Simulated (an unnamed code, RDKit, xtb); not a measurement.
# Isomers of C4H11BrSi, a sample narrowed down, part 2 of 2

Which of a sample of isomers of C4H11BrSi is the most stable in the gas at 298.15 K, and what are its properties? The sample is small against all isomers, and the most stable one of this formula need not be in it.

xtb, the unnamed code and PySCF; isolated molecules. The steps go on from the part before.

## Step 7: Harmonic analysis of the finalists

The lowest few in one piece go on as finalists. In this search the thermal terms come from GFN2-xTB at its own nearest minimum. The first, c195a:

start.xyz reads:

```xyz
17
c195a
C      1.740219     1.225817    -1.080507
C      1.065344     1.661267     0.225801
C     -0.238273    -1.145937     0.704037
C      0.834185    -1.571714     1.717359
Br    -2.047725     1.148059    -0.955331
Si    -0.508563     0.717104     0.646569
H      1.059558     1.346977    -1.937838
H      2.042115     0.166217    -1.047462
H      2.645571     1.818942    -1.285862
H      1.752821     1.533842     1.082706
H      0.815364     2.735702     0.196862
H     -1.076690     1.208027     1.934294
H     -1.206593    -1.621937     0.934463
H      0.028629    -1.481674    -0.312729
H      0.584167    -1.240484     2.738918
H      1.820766    -1.148192     1.467737
H      0.948059    -2.667229     1.748131
```

Command:

```
$ xtb start.xyz --gfn 2 --ohess tight
```

Standard output (excerpt; [...] marks lines left out):

```text
* xtb version 6.7.1
[...]
          :  # basis functions                  47          :
[...]
          :  # electrons                        38          :
[...]
          :  Hamiltonian                  GFN2-xTB          :
[...]
          :  net charge                          0          :
          :  unpaired electrons                  0          :
[...]
   *** convergence criteria satisfied after 15 iterations ***
[...]
   *** GEOMETRY OPTIMIZATION CONVERGED AFTER 8 ITERATIONS ***
[...]
   *** convergence criteria satisfied after 3 iterations ***
[...]
         ::                     SUMMARY                     ::
         :::::::::::::::::::::::::::::::::::::::::::::::::::::
         :: total energy             -20.026550742522 Eh    ::
         :: gradient norm              0.000256836855 Eh/a0 ::
         :: HOMO-LUMO gap              5.664096207825 eV    ::
         ::.................................................::
         :: SCC energy               -20.262964125089 Eh    ::
         :: -> isotropic ES            0.024890634263 Eh    ::
         :: -> anisotropic ES          0.000469761430 Eh    ::
         :: -> anisotropic XC         -0.006260862601 Eh    ::
         :: -> dispersion             -0.012327141586 Eh    ::
         :: repulsion energy           0.236413382567 Eh    ::
         :: add. restraining           0.000000000000 Eh    ::
         :: total charge              -0.000000000000 e     ::
         :::::::::::::::::::::::::::::::::::::::::::::::::::::
[...]
        19        2.0000           -0.4058091             -11.0426 (HOMO)
        20                         -0.1976582              -5.3786 (LUMO)
[...]
molecular dipole:
                 x           y           z       tot (Debye)
 q only:        0.453      -0.115       0.505
   full:        1.618      -0.502       1.504       5.757
molecular quadrupole (traceless):
[...]
          | TOTAL ENERGY              -20.026550742563 Eh   |
          | TOTAL ENTHALPY            -19.875785157438 Eh   |
          | TOTAL FREE ENERGY         -19.922395502480 Eh   |
          | GRADIENT NORM               0.000257129155 Eh/α |
[...]
```

## Step 8: Zero-point energy and free-energy terms

As xtb prints them, at 298.15 K, with its own treatment of low modes:

| label | SMILES | spin | lowest mode (cm⁻¹) | zero-point (kcal/mol) | G − E (kcal/mol) |
| --- | --- | --- | --- | --- | --- |
| c195a | CC[SiH](Br)CC | singlet | 52 | 87.9 | 65.4 |
| c213b | CC[C@H](C)[SiH2]Br | singlet | 36 | 87.3 | 65.4 |
| c310a | CC[C@H](Br)C[SiH3] | singlet | 67 | 84.6 | 62.5 |

## Step 9: Energies at the top level

Each finalist gets a single point at CCSD(T)/def2-SVP + MP2/def2-TZVPP - MP2/def2-SVP.

c195a, CCSD(T)/def2-SVP:

input.yaml reads:

```yaml
crystal:
  periodic: [false, false, false]
  atoms:
    - {symbol: C, position_ang: [1.740219, 1.225817, -1.080507]}
    - {symbol: C, position_ang: [1.065344, 1.661267, 0.225801]}
    - {symbol: C, position_ang: [-0.238273, -1.145937, 0.704037]}
    - {symbol: C, position_ang: [0.834185, -1.571714, 1.717359]}
    - {symbol: Br, position_ang: [-2.047725, 1.148059, -0.955331]}
    - {symbol: Si, position_ang: [-0.508563, 0.717104, 0.646569]}
    - {symbol: H, position_ang: [1.059558, 1.346977, -1.937838]}
    - {symbol: H, position_ang: [2.042115, 0.166217, -1.047462]}
    - {symbol: H, position_ang: [2.645571, 1.818942, -1.285862]}
    - {symbol: H, position_ang: [1.752821, 1.533842, 1.082706]}
    - {symbol: H, position_ang: [0.815364, 2.735702, 0.196862]}
    - {symbol: H, position_ang: [-1.076690, 1.208027, 1.934294]}
    - {symbol: H, position_ang: [-1.206593, -1.621937, 0.934463]}
    - {symbol: H, position_ang: [0.028629, -1.481674, -0.312729]}
    - {symbol: H, position_ang: [0.584167, -1.240484, 2.738918]}
    - {symbol: H, position_ang: [1.820766, -1.148192, 1.467737]}
    - {symbol: H, position_ang: [0.948059, -2.667229, 1.748131]}
basis:
  gaussian:
    orbitals: def2-SVP
correlation:
  method: ccsd_t
  frozen_orbitals: {Si: 5, H: 0, Br: 9, C: 1}
```

Command:

```
$ dft run input.yaml --threads 4 --pin off --max-ram 7830MiB --events-out events.jsonl --progress --plain --runs-dir runs
```

Standard output (excerpt; [...] marks lines left out):

```text
Warning: RAYON_NUM_THREADS=4 ignored (pool sized by the plan → 4); use --threads N
Functional definition: HF
  name "HF"
[...]
1632 factors; integrals over basis functions are off by at most 1.6e-3 eV
[...]
mean field -82145.09166508 eV, -3018.7764387486 hartree, gradient 3.4e-6 eV, S^2 0.000000; 0 other end points of the search recorded, 0 dependent functions left out
18 core orbitals not correlated: weight in the atoms' cores, before any rotation towards them, 1.000 or more for the frozen orbitals, at most 0.000 for the correlated occupied ones
reference -82145.09166508 eV, -3018.7764387486 hartree; 24, 24 occupied and 119, 119 virtual orbitals, 1632 factors
second order -24.77821197 eV of doubles, -0.00000000 eV of singles
cycle   1  -26.01855700 eV  change    -1.2e0 eV  update   9.6e-2
[...]
cycle   7  -26.74040776 eV  change    7.3e-6 eV  update   5.1e-5
perturbative correction -0.74320061 eV, -0.0273121185 hartree
Total energy: -82172.57527344 eV, -3019.7864427270 hartree
```

Wall time 48 s (4 threads of Arm Neoverse V2, shared host); peak memory 1.7 GiB.

## Step 10: c195a at MP2/def2-TZVPP

input.yaml, as its differences from that of step 9:

```diff
@@ -21,6 +21,3 @@
 basis:
-  gaussian:
-    orbitals: def2-SVP
-correlation:
-  method: ccsd_t
-  frozen_orbitals: {Si: 5, H: 0, Br: 9, C: 1}
+  gaussian: {orbitals: def2-TZVPP}
+correlation: {method: mp2, frozen_orbitals: {Si: 5, H: 0, Br: 9, C: 1}}
```

Command:

```
$ dft run input.yaml --threads 4 --pin off --max-ram 7830MiB --events-out events.jsonl --progress --plain --runs-dir runs
```

Standard output:

```text
Warning: RAYON_NUM_THREADS=4 ignored (pool sized by the plan → 4); use --threads N
[... 2 set-up lines as earlier in the session ...]
  exchange = exact_x
  correlation = 0
2151 factors; integrals over basis functions are off by at most 1.1e-3 eV
mean field evaluation 1: about -82156.3263 eV, gradient 4.0e1 eV
mean field evaluation 2: about -82156.6072 eV, gradient 4.0e1 eV
mean field evaluation 4: about -82161.0843 eV, gradient 4.2e0 eV
mean field evaluation 8: about -82161.1542 eV, gradient 2.5e-1 eV
mean field -82161.15440821 eV, -3019.3667336711 hartree, gradient 2.8e-6 eV, S^2 0.000000; 0 other end points of the search recorded, 0 dependent functions left out
18 core orbitals not correlated: weight in the atoms' cores, before any rotation towards them, 1.000 or more for the frozen orbitals, at most 0.000 for the correlated occupied ones
reference -82161.15440821 eV, -3019.3667336711 hartree; 24, 24 occupied and 326, 326 virtual orbitals, 2151 factors
second order -30.18484194 eV of doubles, -0.00000000 eV of singles
Total energy: -82191.33925015 eV, -3020.4760061524 hartree
```

Wall time 11 s (4 threads of Arm Neoverse V2, shared host); peak memory 1.5 GiB.

## Step 11: c213b at CCSD(T)/def2-SVP

input.yaml reads:

```yaml
crystal:
  periodic: [false, false, false]
  atoms:
    - symbol: C
      position_ang: [0.881007, 2.067351, 0.396553]
    - symbol: C
      position_ang: [-0.255250, 1.233773, -0.194091]
    - symbol: C
      position_ang: [-0.013073, -0.286435, -0.210033]
    - symbol: C
      position_ang: [-1.177862, -1.030702, -0.880401]
    - symbol: Br
      position_ang: [-1.283740, -0.445675, 2.925340]
    - symbol: Si
      position_ang: [0.358258, -1.027852, 1.492188]
    - symbol: H
      position_ang: [0.681386, 3.143815, 0.279914]
    - symbol: H
      position_ang: [1.012721, 1.876500, 1.473766]
    - symbol: H
      position_ang: [1.841297, 1.849584, -0.100230]
    - symbol: H
      position_ang: [-1.187622, 1.436713, 0.361071]
    - symbol: H
      position_ang: [-0.446265, 1.557775, -1.233159]
    - symbol: H
      position_ang: [0.912553, -0.483726, -0.788836]
    - symbol: H
      position_ang: [-1.361594, -0.635152, -1.893378]
    - symbol: H
      position_ang: [-2.108692, -0.905948, -0.303405]
    - symbol: H
      position_ang: [-0.983661, -2.110824, -0.972315]
    - symbol: H
      position_ang: [0.376938, -2.514565, 1.417351]
    - symbol: H
      position_ang: [1.640907, -0.552725, 2.075936]
basis:
  gaussian:
    orbitals: def2-SVP
correlation:
  method: ccsd_t
  frozen_orbitals: {Si: 5, H: 0, Br: 9, C: 1}
```

Command:

```
$ dft run input.yaml --threads 4 --pin off --max-ram 7830MiB --events-out events.jsonl --progress --plain --runs-dir runs
```

Standard output (excerpt; [...] marks lines left out):

```text
Warning: RAYON_NUM_THREADS=4 ignored (pool sized by the plan → 4); use --threads N
[... 2 set-up lines as earlier in the session ...]
[...]
1632 factors; integrals over basis functions are off by at most 1.5e-3 eV
[...]
mean field -82144.70866305 eV, -3018.7623636836 hartree, gradient 4.3e-6 eV, S^2 0.000000; 0 other end points of the search recorded, 0 dependent functions left out
18 core orbitals not correlated: weight in the atoms' cores, before any rotation towards them, 1.000 or more for the frozen orbitals, at most 0.000 for the correlated occupied ones
reference -82144.70866305 eV, -3018.7623636836 hartree; 24, 24 occupied and 119, 119 virtual orbitals, 1632 factors
second order -24.84942869 eV of doubles, -0.00000000 eV of singles
cycle   1  -26.07622283 eV  change    -1.2e0 eV  update   9.7e-2
[...]
cycle   7  -26.82147152 eV  change    3.3e-5 eV  update   5.3e-5
perturbative correction -0.75693997 eV, -0.0278170310 hartree
Total energy: -82172.28707454 eV, -3019.7758516127 hartree
```

It took 49 s on 4 threads of Arm Neoverse V2, shared host; peak memory 1.7 GiB.

## Step 12: Putting it together

Energies in kcal/mol from c195a; G adds the thermal terms to the CCSD(T)/def2-SVP + MP2/def2-TZVPP - MP2/def2-SVP energy. The columns left of the relaxed level are at the tight-binding geometries.

| label | SMILES | spin | GFN2-xTB | HF/STO-3G | r2SCAN-D4/def2-SVP | B3LYP-D3(BJ)/def2-SVP | HF/def2-SVP | MP2/def2-SVP | CCSD(T)/def2-SVP + MP2/def2-TZVPP - MP2/def2-SVP | G | share at equilibrium | T1 |
| --- | --- | --- | --- | --- | --- | --- | --- | --- | --- | --- | --- | --- |
| c195a | CC[SiH](Br)CC | singlet | 0.0 | 0.0 | 0.0 | 0.0 | 0.0 | 0.0 | 0.0 | 0.0 | 100.0 % | 0.007 |
| c213b | CC[C@H](C)[SiH2]Br | singlet | -7.9 | 10.7 | 8.9 | 8.3 | 8.8 | 7.2 | 9.1 | 9.2 | < 0.1 % | 0.007 |
| c310a | CC[C@H](Br)C[SiH3] | singlet | 22.0 | 43.7 | 40.2 | 39.3 | 42.9 | 40.2 | 40.6 | 37.7 | < 0.1 % | 0.008 |

Lowest found: c195a, `CC[SiH](Br)CC`, a singlet. Bond lengths: C1–C2 1.533 Å, C3–C4 1.536 Å, C2–Si6 1.883 Å, C3–Si6 1.883 Å, Br5–Si6 2.263 Å, C1–H7 1.101 Å, C1–H8 1.102 Å, C1–H9 1.102 Å, C2–H10 1.106 Å, C2–H11 1.104 Å, Si6–H12 1.491 Å, C3–H13 1.103 Å, C3–H14 1.104 Å, C4–H15 1.103 Å, C4–H16 1.102 Å, C4–H17 1.102 Å. Some angles: C1–C2–Si6 114.6°, C4–C3–Si6 113.2°, C2–Si6–C3 112.5°, C2–Si6–Br5 108.4°, C3–Si6–Br5 107.9°, C1–C2–H10 110.7°, C1–C2–H11 110.7°, Si6–C2–H10 106.8°, Si6–C2–H11 107.7°, C2–C1–H7 111.1°.

```xyz
17

C     1.7402    1.2258   -1.0805
C     1.0653    1.6613    0.2258
C    -0.2383   -1.1459    0.7040
C     0.8342   -1.5717    1.7174
Br   -2.0477    1.1481   -0.9553
Si   -0.5086    0.7171    0.6466
H     1.0596    1.3470   -1.9378
H     2.0421    0.1662   -1.0475
H     2.6456    1.8189   -1.2859
H     1.7528    1.5338    1.0827
H     0.8154    2.7357    0.1969
H    -1.0767    1.2080    1.9343
H    -1.2066   -1.6219    0.9345
H     0.0286   -1.4817   -0.3127
H     0.5842   -1.2405    2.7389
H     1.8208   -1.1482    1.4677
H     0.9481   -2.6672    1.7481
```

## Step 13: Results

This closing draws on all 2 parts.

```
                                 quantity                                                                    value
                   lowest structure found                                                   CC[SiH](Br)CC, singlet
                            next finalist                    CC[C@H](C)[SiH2]Br, singlet, 9.2 kcal/mol higher in G
share at equilibrium, among the finalists                                                                  100.0 %
                                   funnel  23 starts, 23 minima at GFN2-xTB, 7 screening runs, 3 relaxed, 3 ranked
```

The lowest structure found is `CC[SiH](Br)CC`. Among the finalists first place is clear (9.2 kcal/mol); structures outside the list aren't covered. HF/STO-3G, r2SCAN-D4/def2-SVP, B3LYP-D3(BJ)/def2-SVP, HF/def2-SVP and MP2/def2-SVP already put its bonding pattern lowest among the structures in one piece; GFN2-xTB favours the singlet CC[C@H](C)[SiH2]Br. 3 minima inside the window were never screened. The search is not exhaustive (a finite list of starts, one conformer a finalist), so a lower isomer can't be ruled out. Only 6 drawn patterns were tried, so whole families of isomers are missing, and the result ranks this sample alone. The lowest isomer need not be the one that is made and kept in a bottle, which depends on barriers.
